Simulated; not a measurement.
# ScSbTe4: one candidate of a structure search

Where does this trial cell of ScSbTe4 go when cell and atoms are let free?

Program: an electronic-structure code. Level of theory: DFT PBE, scalar-relativistic, plane waves, PAW. These are calculated values, not measurements.

### Step 1. The starting structure

Symmetry: F-43m, No. 216, cubic system. The conventional cell has a = 9.273 Å, b = 9.273 Å, c = 9.273 Å, α = 90.00°, β = 90.00°, γ = 90.00°. Sc (site symmetry -43m) is surrounded by 12 Te at 3.84 Å and 4 Sb at 4.02 Å. Sb (site symmetry -43m) is surrounded by 12 Te at 3.84 Å and 4 Sc at 4.02 Å. Te (site symmetry 3m) is surrounded by 6 Te at 3.27 to 3.28 Å and 3 Sb at 3.84 Å and 3 Sc at 3.84 Å.

Structure file:

```
Sc Sb Te
1.0
     0.00000    4.63650    4.63650
     4.63650    0.00000    4.63650
     4.63650    4.63650    0.00000
Sc Sb Te
1 1 4
Direct
  0.00000 0.00000 0.00000
  0.75000 0.75000 0.75000
  0.87449 0.37517 0.37517
  0.37517 0.37517 0.37517
  0.37517 0.87449 0.37517
  0.37517 0.37517 0.87449
```

A structure generator made this guess: species swapped into a database cell of PrHoAl4 (F-43m, No. 216), with Sc on the Pr sites, Sb on the Ho sites and Te on the Al sites. Its size is a rough estimate.

### Step 2. A first look at the guess

input.yaml reads:

```yaml
crystal:
  lattice:
    - [0.0, 4.63649686, 4.63649686]
    - [4.63649686, 0.0, 4.63649686]
    - [4.63649686, 4.63649686, 0.0]
  atoms:
    - { symbol: Sc, position: [0.0, 0.0, 0.0] }
    - { symbol: Sb, position: [0.75, 0.75, 0.75] }
    - { symbol: Te, position: [0.87449414, 0.37516862, 0.37516862] }
    - { symbol: Te, position: [0.37516862, 0.37516862, 0.37516862] }
    - { symbol: Te, position: [0.37516862, 0.87449414, 0.37516862] }
    - { symbol: Te, position: [0.37516862, 0.37516862, 0.87449414] }
basis:
  ecutwfc: 420
kpoints:
  mp_grid: { grid: [4, 4, 4] }
hamiltonian:
  xc: pbe
scf:
  occupations: { method: gaussian, width: 0.1 }
  lower_state_search: "off"
output:
  forces: true
  stress: true
  eigenvalues: true
```

Run with:

```console
> dft run input.yaml --threads 1 --pin off --max-ram 2560MiB --backend cpu --events-out ev --progress --plain --runs-dir out
```

The log of the run, cut to the lines that bear on the results:

```text
Warning: RAYON_NUM_THREADS=1 ignored (pool sized by the plan → 1); use --threads N
[...]
Pseudopotentials: kind: paw
Pseudopotential: Sc, paw, valence charge 11, recommended cutoff 420 eV (normal), Sc.paw
Pseudopotential: Sb, paw, valence charge 15, recommended cutoff 420 eV (normal), Sb.paw
Pseudopotential: Te, paw, valence charge 16, recommended cutoff 420 eV (normal), Te.paw
Functional definition: PBE
[...]
Crystal: 6 atoms, lattice volume = 199.343 Å³
Basis set: ecut = 420 eV, 3839 PW (Γ), exchange–correlation on 90×90×90 points (8 copies of the dense FFT grid, shifted against one another)
Bands: 54, of which v1, the nominal top of the filled ones, is band 45 counted from 1 (44 counted from 0)
[...]
SCF converged after 8 iterations
Free energy (F): -36537.322300 eV
[...]
E sigma→0 (E₀):  -36537.288840 eV
Entropy (-TS):   -0.066921 eV (-11.154 meV/atom)
Fermi energy:    8.749803 eV
[...]
--- Forces (eV/Å), atoms counted from 1 ---
  atom   1  Sc    -0.00000000     0.00000000    -0.00000000
  atom   2  Sb    -0.00000000     0.00000000    -0.00000000
  atom   3  Te    -0.05722797     0.05722797     0.05722797
  atom   4  Te    -0.05722797    -0.05722797    -0.05722797
  atom   5  Te     0.05722797    -0.05722797     0.05722797
  atom   6  Te     0.05722797     0.05722797    -0.05722797
[...]
--- Stress (GPa, compression-positive) ---
       -4.065814      -0.000000       0.000000
       -0.000000      -4.065814      -0.000000
        0.000000      -0.000000      -4.065814
  P = ⅓ Tr σ = -4.0658 GPa (-40.658 kbar)
--- Band table (eV; the first three rows and the last of 8) ---
[...]
```

Run time: 13 s. Hardware: 1 thread of Intel Xeon at 2.50GHz (Skylake/Cascade Lake), shared host; peak memory 0.46 GiB.

The probe gives pressure -4.1 GPa, largest force 0.10 eV/Å, gap on this mesh none (metal). A cheap, loose relaxation comes first.

### Step 3. Coarse relaxation

Changes to input.yaml since step 2:

```diff
@@ -25 +25,6 @@
   eigenvalues: true
+relax:
+  adjacent_minimum: "off"
+  f_tol: 0.04
+  max_steps: 70
+  cell: { stress_tol: 0.4 }
```

Run with:

```console
> dft run input.yaml --threads 1 --pin off --max-ram 2560MiB --backend cpu --events-out ev --progress --plain --runs-dir out
```

The log of the run:

```text
Warning: RAYON_NUM_THREADS=1 ignored (pool sized by the plan → 1); use --threads N
Engine: dft, x86_64-unknown-linux-gnu
Pseudopotentials: kind: paw
Pseudopotential: Sc, paw, valence charge 11, recommended cutoff 420 eV (normal), Sc.paw
Pseudopotential: Sb, paw, valence charge 15, recommended cutoff 420 eV (normal), Sb.paw
Pseudopotential: Te, paw, valence charge 16, recommended cutoff 420 eV (normal), Te.paw
Functional definition: PBE
  parameter kappa = 0.804
  parameter beta = 0.06672455060314922
  exchange = pbe_x(kappa = kappa, mu = beta*pi^2/3)
  correlation = pbe_c(beta = beta)
Crystal: 6 atoms, lattice volume = 199.343 Å³
Basis set: ecut = 420 eV, 3839 PW (Γ), exchange–correlation on 90×90×90 points (8 copies of the dense FFT grid, shifted against one another)
Bands: 54, of which v1, the nominal top of the filled ones, is band 45 counted from 1 (44 counted from 0)
Symmetry: 24 space group operations
Space group: F-43m (ITA 216), of the structure as read, at distance tolerance 5.8e-5 Å
k-points: 8 of 64 (time reversal used)
Non-local potential: Sc, projectors of the file, l = 0: 3, l = 1: 2, l = 2: 3, l = 3: 1
Non-local potential: Sb, projectors of the file, l = 0: 2, l = 1: 2, l = 2: 2, l = 3: 2
Non-local potential: Te, projectors of the file, l = 0: 2, l = 1: 2, l = 2: 2, l = 3: 2
PAW form: soft (Blöchl's): semilocal exchange-correlation on the pseudo side does not see the compensation charge
PAW one-centre angular grid: Sc, 590 points (default); XC on 64 Gauss nodes
PAW one-centre angular grid: Sb, 590 points (default); XC on 64 Gauss nodes
PAW one-centre angular grid: Te, 590 points (default); XC on 64 Gauss nodes
Initial density: superposition of atomic densities (neutral atoms: chi_scale 0, normalization atom), corrected by the library's trained network
Initial wavefunctions: pseudopotential atomic-orbital guess
Functional: x = pbe(κ = 0.804, μ = 0.2195149727645171), c = pbe(β = 0.06672455060314922)
SCF iter   1: F=—  HF=-36537.333798 eV  |F-HF|=—  |Δ(HF+E_count)|=         —  Δρ=5.28e-3  dr2=1.47e-1  ethr=1.77e-3  ⟨swp⟩=6.1  Hψ=1637  notcnv=0
preconditioner: auto → Kerker (q_TF=auto, 2.390 Å⁻¹)  [metal: Δε(μ)=0.019 eV  Ē_g=5.984 eV  σ=0.100 eV  W_gap=0.11  n_scr=58 (ndim 8)  ℏωp=14.9 eV  f_vac=0.000  D(μ)=13.00/eV (n_scr^D=136)]
SCF iter   2: F=—  HF=-36537.325532 eV  |F-HF|=—  |Δ(HF+E_count)|=   8.27e-3  Δρ=2.82e-3  dr2=4.23e-2  ethr=1.64e-4  ⟨swp⟩=1.2  Hψ=518  notcnv=0
SCF iter   3: F=—  HF=-36537.322213 eV  |F-HF|=—  |Δ(HF+E_count)|=   3.32e-3  Δρ=5.39e-4  dr2=9.01e-4  ethr=4.70e-5  ⟨swp⟩=1.9  Hψ=440  notcnv=0
SCF iter   4: F=—  HF=-36537.322211 eV  |F-HF|=—  |Δ(HF+E_count)|=   2.40e-6  Δρ=2.26e-4  dr2=1.51e-4  ethr=1.00e-6  ⟨swp⟩=3.0  Hψ=854  notcnv=0
SCF iter   5: F=—  HF=-36537.322244 eV  |F-HF|=—  |Δ(HF+E_count)|=   3.38e-5  Δρ=8.36e-5  dr2=3.13e-5  ethr=1.67e-7  ⟨swp⟩=2.0  Hψ=488  notcnv=0
SCF iter   6: F=—  HF=-36537.322301 eV  |F-HF|=—  |Δ(HF+E_count)|=   5.63e-5  Δρ=2.83e-5  dr2=3.81e-6  ethr=3.48e-8  ⟨swp⟩=2.0  Hψ=738  notcnv=0
SCF iter   7: F=—  HF=-36537.322301 eV  |F-HF|=—  |Δ(HF+E_count)|=   2.07e-7  Δρ=9.31e-6  dr2=4.64e-7  ethr=4.24e-9  ⟨swp⟩=1.9  Hψ=531  notcnv=0
SCF iter   8: F=-36537.322300 eV  HF=-36537.322300 eV  |F-HF|=4.40e-8  |Δ(HF+E_count)|=   4.75e-8  Δρ=3.14e-6  dr2=5.68e-8  ethr=1.11e-10  ⟨swp⟩=10.1  Hψ=1697  notcnv=0
SCF 1 converged in 8 iterations: F = -36537.322300 eV  dr2 = 5.68e-8
relax step   1: F+E_penalty+E_count = -36537.32230043 eV  Δ(F+E_penalty+E_count) = +0.000e0 eV  max|allowed force component| = 5.723e-2 eV/Å  Δτ_max = 0.0000 Å  P = -4.066 GPa  Ω = 199.343 Å³  (8 SCF iters, dr2 threshold 1.00e-7 eV, accepted)
Crystal: 6 atoms, lattice volume = 178.232 Å³
Basis set: ecut = 420 eV, 3479 PW (Γ), exchange–correlation on 90×90×90 points (8 copies of the dense FFT grid, shifted against one another)
Initial density: handed on by an earlier stage of this run
Initial wavefunctions: those handed on with the density
iter 1 solved again at ethr=2.40e-3 eV; its pass at ethr=3.10e-3 eV (dr2=2.16e0 eV) is discarded
SCF iter   1: F=—  HF=-36537.750418 eV  |F-HF|=—  |Δ(HF+E_count)|=         —  Δρ=1.90e-2  dr2=2.15e0  ethr=2.40e-3  ⟨swp⟩=1.0  Hψ=1977  notcnv=0
preconditioner: auto → Kerker (q_TF=auto, 2.435 Å⁻¹)  [metal: Δε(μ)=0.006 eV  Ē_g=6.270 eV  σ=0.100 eV  W_gap=0.03  n_scr=50 (ndim 8)  ℏωp=15.7 eV  f_vac=0.000  D(μ)=13.55/eV (n_scr^D=168)]
SCF iter   2: F=—  HF=-36537.663016 eV  |F-HF|=—  |Δ(HF+E_count)|=   8.74e-2  Δρ=1.04e-2  dr2=6.78e-1  ethr=2.39e-3  ⟨swp⟩=1.0  Hψ=432  notcnv=0
SCF iter   3: F=—  HF=-36537.617634 eV  |F-HF|=—  |Δ(HF+E_count)|=   4.54e-2  Δρ=1.76e-3  dr2=1.74e-2  ethr=7.53e-4  ⟨swp⟩=1.6  Hψ=437  notcnv=0
SCF iter   4: F=—  HF=-36537.617096 eV  |F-HF|=—  |Δ(HF+E_count)|=   5.38e-4  Δρ=3.19e-4  dr2=2.64e-4  ethr=1.94e-5  ⟨swp⟩=1.8  Hψ=449  notcnv=0
SCF iter   5: F=—  HF=-36537.617194 eV  |F-HF|=—  |Δ(HF+E_count)|=   9.81e-5  Δρ=8.72e-5  dr2=1.96e-5  ethr=2.93e-7  ⟨swp⟩=2.1  Hψ=625  notcnv=0
SCF iter   6: F=—  HF=-36537.617194 eV  |F-HF|=—  |Δ(HF+E_count)|=   1.69e-8  Δρ=3.04e-5  dr2=3.16e-6  ethr=2.18e-8  ⟨swp⟩=2.6  Hψ=795  notcnv=0
SCF iter   7: F=-36537.617194 eV  HF=-36537.617194 eV  |F-HF|=9.35e-8  |Δ(HF+E_count)|=   2.22e-7  Δρ=7.82e-6  dr2=2.37e-7  ethr=6.67e-10  ⟨swp⟩=8.1  Hψ=1880  notcnv=0
SCF 2 converged in 7 iterations: F = -36537.617194 eV  dr2 = 2.37e-7
relax step   2: F+E_penalty+E_count = -36537.61719388 eV  Δ(F+E_penalty+E_count) = -2.949e-1 eV  max|allowed force component| = 1.511e-3 eV/Å  Δτ_max = 0.0135 Å  P = +0.171 GPa  Ω = 178.232 Å³  energy of the carried Pulay correction = +3.690e-3 eV  (7 SCF iters, dr2 threshold 6.00e-7 eV, accepted)
Initial wavefunctions: pseudopotential atomic-orbital guess (no wavefunctions were taken with the density)
iter 1 solved again at ethr=4.88e-7 eV; its pass at ethr=3.10e-3 eV (dr2=4.39e-4 eV) is discarded
SCF iter   1: F=—  HF=-36537.613706 eV  |F-HF|=—  |Δ(HF+E_count)|=         —  Δρ=1.08e-4  dr2=2.98e-6  ethr=4.88e-7  ⟨swp⟩=3.9  Hψ=2736  notcnv=0
preconditioner: auto → Resta (q_TF=auto, 2.435 Å⁻¹)  ε∞=6.8  [insulator: Δε(μ)=0.148 eV  Ē_g=6.524 eV  σ=0.100 eV  W_gap=0.56  n_scr=50 (ndim 8)  ℏωp=15.7 eV  f_vac=0.000  D(μ)=12.71/eV (n_scr^D=136)  ε∞_Penn≈6.8]
SCF iter   2: F=—  HF=-36537.613742 eV  |F-HF|=—  |Δ(HF+E_count)|=   3.52e-5  Δρ=5.51e-5  dr2=8.37e-7  ethr=3.31e-9  ⟨swp⟩=2.0  Hψ=780  notcnv=0
SCF iter   3: F=—  HF=-36537.613743 eV  |F-HF|=—  |Δ(HF+E_count)|=   1.65e-6  Δρ=1.02e-5  dr2=4.86e-8  ethr=9.30e-10  ⟨swp⟩=2.2  Hψ=787  notcnv=0
iter 4 did not close the SCF: its close was put off for the readings that it lacked (scf_convergence_deferred on its scf_iter line)
SCF iter   4: F=-36537.613743 eV  HF=-36537.613743 eV  |F-HF|=4.37e-10  |Δ(HF+E_count)|=   5.23e-8  Δρ=8.96e-7  dr2=1.86e-9  ethr=5.40e-11  ⟨swp⟩=2.0  Hψ=557  notcnv=0
iter 5 did not close the SCF: its close was put off for the readings that it lacked (scf_convergence_deferred on its scf_iter line)
SCF iter   5: F=-36537.613743 eV  HF=-36537.613743 eV  |F-HF|=7.28e-12  |Δ(HF+E_count)|=  8.73e-11  Δρ=2.01e-7  dr2=9.95e-11  ethr=2.07e-12  ⟨swp⟩=2.0  Hψ=535  notcnv=0
SCF iter   6: F=-36537.613743 eV  HF=-36537.613743 eV  |F-HF|=7.28e-12  |Δ(HF+E_count)|=  1.46e-11  Δρ=7.57e-8  dr2=1.00e-11  ethr=1.00e-12  ⟨swp⟩=3.5  Hψ=1282  notcnv=0
SCF 3 converged in 6 iterations: F = -36537.613743 eV  dr2 = 1.00e-11
relax step   3: F+E_penalty+E_count = -36537.61374334 eV  Δ(F+E_penalty+E_count) = +3.451e-3 eV  max|allowed force component| = 1.495e-3 eV/Å  Δτ_max = 0.0000 Å  P = +0.165 GPa  Ω = 178.232 Å³  stress off target by 1.65e-1 GPa  SCF on the basis re-selected at this cell (its energy is not comparable with the rows above)  (6 SCF iters)
basis re-selected at this cell: Δ(F+E_penalty+E_count) = +3.451e-3 eV, ΔP = -0.006 GPa vs the last step (what re-selecting the basis moved, of the pressure what is left beyond the Pulay correction that the steps carried, after the strain that the cell walked since its last selection, with what the two solves' SCF thresholds leave and, on support functions, any second-order correction that the steps lacked; it is no measure of the basis error at this ecutwfc). This SCF's stress stands 1.65e-1 GPa from its target on what of the cell is left free (relax.cell.stress_tol is 4.00e-1 GPa) and its largest allowed force component is 1.50e-3 eV/Å (relax.f_tol is 4.00e-2 eV/Å): within both
SCF converged after 6 iterations
Free energy (F): -36537.613743 eV
Harris-Foulkes:  -36537.613743 eV  (|F-HF|=7.28e-12)
Internal energy: -36537.550210 eV  (E = F + TS)
E sigma→0 (E₀):  -36537.581977 eV
Entropy (-TS):   -0.063533 eV (-10.589 meV/atom)
Fermi energy:    10.369296 eV
--- Per-component energies (eV) ---
  E_band       = -1309.326262
  E_kinetic    = 1186.352156
  E_local      = -7179.147350  (includes V_loc(G=0)·N_el)
  E_nonlocal   = -797.222467
  E_hartree    = 4122.998114
  E_xc         = -738.748158
  E_vxc        = -640.179707  (∫ρ·V_xc dr)
  E_paw        = -24177.045535  (= ΣΔE_a)
  E_vpaw       = -2125.124344  (= ΣTr[D̂ρ^β])
  E_aug_tail   = -0.000683  (compensation charges beyond the density's cutoff)
  E_ewald      = -8954.736287
  E_smearing   = -0.063533  (= −TS)
  E_closure    = -0.000000  (closes the sum)
  Σ components = -36537.613743   (vs F -36537.613743, Δ=0.00e0)
--- Forces (eV/Å), atoms counted from 1 ---
  atom   1  Sc    -0.00000000     0.00000000     0.00000000
  atom   2  Sb    -0.00000000     0.00000000     0.00000000
  atom   3  Te     0.00149509    -0.00149509    -0.00149509
  atom   4  Te     0.00149509     0.00149509     0.00149509
  atom   5  Te    -0.00149509     0.00149509    -0.00149509
  atom   6  Te    -0.00149509    -0.00149509     0.00149509
  max |Σ_I F_I| component: 1.99e-16 eV/Å
--- Stress (GPa, compression-positive) ---
        0.165260       0.000000       0.000000
        0.000000       0.165260      -0.000000
        0.000000      -0.000000       0.165260
  P = ⅓ Tr σ = 0.1653 GPa (1.653 kbar)
--- Band table (eV; the first three rows and the last of 8) ---
  k-point 0: bands = ["-40.7716", "-27.2392", "-27.2039", "-27.2039", "-27.2039", "-27.1914", "-27.1914", "-27.1564", "-27.1564", "-27.1564", "-27.1240", "-27.1240", "-27.1240", "-27.0789", "-27.0789", "-27.0789", "-27.0701", "-27.0701", "-27.0583", "-27.0583", "-27.0583", "-19.3557", "-19.3557", "-19.3557", "-18.5642", "-18.5642", "-18.5642", "-18.5636", "-18.5636", "-3.7252", "-0.1478", "-0.1478", "-0.1478", "1.8922", "3.0585", "5.0667", "5.0667", "5.0667", "6.5157", "6.5157", "9.1738", "9.1738", "9.1738", "10.6189", "11.3379", "11.3379", "11.3379", "11.5294", "11.5294", "11.6606", "11.6606", "11.6606", "12.5050", "12.5050"]
  k-point 1: bands = ["-40.7716", "-27.2331", "-27.2011", "-27.2003", "-27.2003", "-27.1852", "-27.1852", "-27.1652", "-27.1570", "-27.1570", "-27.1315", "-27.1315", "-27.1240", "-27.0789", "-27.0771", "-27.0771", "-27.0705", "-27.0705", "-27.0614", "-27.0614", "-27.0583", "-19.3557", "-19.3557", "-19.3557", "-18.5642", "-18.5642", "-18.5642", "-18.5636", "-18.5636", "-3.4850", "-0.9772", "-0.2039", "-0.2039", "1.7987", "3.7955", "5.3416", "5.3416", "5.8574", "6.5919", "6.5919", "8.8124", "9.4655", "9.4655", "10.4268", "10.4268", "10.5463", "11.2033", "11.3461", "11.3461", "11.5836", "11.5836", "11.7046", "12.3418", "12.7131"]
  k-point 2: bands = ["-40.7716", "-27.2267", "-27.1985", "-27.1985", "-27.1919", "-27.1808", "-27.1702", "-27.1702", "-27.1617", "-27.1617", "-27.1421", "-27.1421", "-27.1240", "-27.0790", "-27.0744", "-27.0744", "-27.0707", "-27.0707", "-27.0655", "-27.0655", "-27.0583", "-19.3558", "-19.3557", "-19.3557", "-18.5642", "-18.5642", "-18.5642", "-18.5636", "-18.5636", "-3.0963", "-1.7719", "-0.2569", "-0.2569", "1.6889", "4.3267", "5.4709", "5.4709", "7.4966", "7.4966", "7.5491", "7.9598", "8.1251", "8.1251", "9.8055", "10.6678", "10.6678", "10.9832", "11.2978", "11.2978", "11.5294", "11.5294", "11.7501", "11.9097", "12.9821"]
  k-point 7: bands = ["-40.7716", "-27.2121", "-27.2091", "-27.1904", "-27.1891", "-27.1777", "-27.1749", "-27.1688", "-27.1674", "-27.1513", "-27.1487", "-27.1383", "-27.1382", "-27.0767", "-27.0763", "-27.0723", "-27.0716", "-27.0690", "-27.0680", "-27.0636", "-27.0636", "-19.3558", "-19.3557", "-19.3557", "-18.5642", "-18.5642", "-18.5641", "-18.5636", "-18.5636", "-2.5117", "-2.3814", "-0.5037", "-0.4182", "1.6745", "5.3671", "5.5095", "5.7137", "7.2659", "7.5323", "7.7228", "7.8160", "7.9287", "9.4459", "9.9574", "10.1346", "10.6004", "10.8283", "10.8745", "11.1980", "11.3088", "11.3394", "11.6037", "11.6137", "11.9254"]
--- Relaxed structure (2 steps of the walk, 2 accepted, 1 SCFs on fresh bases) ---
  F+E_penalty+E_count = -36537.61374334 eV   max|allowed force component| = 1.495e-3 eV/Å   (the final SCF, on the basis selected at the relaxed cell)
  cell:  # Å, volume = 178.2318 Å³
    - [2.649593457105706e-33, 4.466682676938485, 4.466682676938485]
    - [4.466682676938485, -2.0381488131582357e-33, 4.466682676938485]
    - [4.466682676938485, 4.466682676938485, -4.280112507632295e-33]
  atoms:
    - { symbol: Sc, position: [-4.676816161956793e-20, -1.558938720652312e-20, 7.794693603261345e-20] }
    - { symbol: Sb, position: [0.7499999999999999, 0.7499999999999999, 0.7499999999999999] }
    - { symbol: Te, position: [0.8770124544597193, 0.3743291818467602, 0.37432918184676023] }
    - { symbol: Te, position: [0.3743291818467602, 0.3743291818467602, 0.3743291818467602] }
    - { symbol: Te, position: [0.3743291818467602, 0.8770124544597193, 0.37432918184676023] }
    - { symbol: Te, position: [0.3743291818467602, 0.3743291818467602, 0.8770124544597193] }
```

Wall time 44 s (1 thread of Intel Xeon at 2.50GHz (Skylake/Cascade Lake), shared host); peak memory 0.49 GiB.

The steps of the relaxation:

```
step  E - E(step 1) (eV/cell)  largest force component (eV/Å)  pressure (GPa)  volume (Å³)
   1                   0.0000                          0.0572           -4.07       199.34
   2                  -0.2949                          0.0015            0.17       178.23
   3                  -0.2914                          0.0015            0.17       178.23
```

Step 1 is the start. Step 3 repeats the geometry before it on a plane-wave basis chosen anew for that cell, so its energy need not be comparable with the rows above.

Lengths and angles in the start's conventional setting:

|  | before | after | change |
| --- | --- | --- | --- |
| a (Å) | 9.273 | 8.933 | -3.7 % |
| b (Å) | 9.273 | 8.933 | -3.7 % |
| c (Å) | 9.273 | 8.933 | -3.7 % |
| volume (Å³/atom) | 33.22 | 29.71 | -10.6 % |
| shortest distance (Å) | 3.274 | 3.141 | -4.1 % |
| space group (0.01 Å) | F-43m | F-43m | same |

Forces and stress were held to the start's 24 operations: a distortion of lower symmetry was not tested.

### Step 4. Spin check on a coarse mesh

input.yaml reads:

```yaml
crystal:
  lattice:
    - [0.0, 4.4666826769, 4.4666826769]
    - [4.4666826769, 0.0, 4.4666826769]
    - [4.4666826769, 4.4666826769, 0.0]
  atoms:
    - { symbol: Sc, position: [0.0, 0.0, 0.0], spin: 1.0 }
    - { symbol: Sb, position: [0.25, 0.25, 0.25] }
    - { symbol: Te, position: [0.6256708182, 0.6256708182, 0.1229875455] }
    - { symbol: Te, position: [0.6256708182, 0.1229875455, 0.6256708182] }
    - { symbol: Te, position: [0.1229875455, 0.6256708182, 0.6256708182] }
    - { symbol: Te, position: [0.6256708182, 0.6256708182, 0.6256708182] }
basis:
  ecutwfc: 420
kpoints:
  mp_grid: { grid: [4, 4, 4] }
hamiltonian:
  xc: pbe
scf:
  occupations: { method: gaussian, width: 0.1 }
  lower_state_search: "off"
output:
  forces: true
  stress: true
  eigenvalues: true
  populations: true
magnetization:
  spin_polarized: true
```

Run with:

```console
> dft run input.yaml --threads 1 --pin off --max-ram 2560MiB --backend cpu --events-out ev --progress --plain --runs-dir out
```

The log of the run, cut to the lines that bear on the results:

```text
[...]
SCF converged after 22 iterations
Magnetization: 0.0002 μB (45.0001 up, 44.9999 down)
Absolute magnetization: 0.0002 μB (∫|ρ↑−ρ↓|, with the PAW one-centre terms)
Spin contamination: 0.0000 ħ² per cell (⟨S²⟩ above its minimum at these occupations)
[...]
        0.000000       0.165256      -0.000000
        0.000000      -0.000000       0.165256
  P = ⅓ Tr σ = 0.1653 GPa (1.653 kbar)
--- Band table (eV; the first three rows and the last of 16) ---
[...]
--- Löwdin populations: 6 sites ---
  site symbol       q [e]    m [muB]
     0     Sc     10.3212     0.0001
     1     Sb     15.2938     0.0001
     2     Te     15.9779     0.0000
     3     Te     15.9779     0.0000
     4     Te     15.9779     0.0000
     5     Te     15.9779     0.0000
  spilling = 0.005260 (of n_electrons = 90.000000)
```

It took 61 s on 1 thread of Intel Xeon at 2.50GHz (Skylake/Cascade Lake), shared host; peak memory 0.52 GiB.

By site:

| atom | Löwdin electrons |
| --- | --- |
| Sc1 | 10.32 |
| Sb2 | 15.29 |
| Te3 | 15.98 |
| Te4 | 15.98 |
| Te5 | 15.98 |
| Te6 | 15.98 |

The Löwdin counts miss 0.47 of the 90 electrons, which the atomic orbitals do not span, so they are no charges.

The same cell is solved with trial moments on Sc. The largest site moment that stays is 0.00 μB and the cell's total 0.00 μB. The workflow keeps spin only above 0.25 μB on a site, so the next run goes without spin.

(Continued in part 2 of 3.)
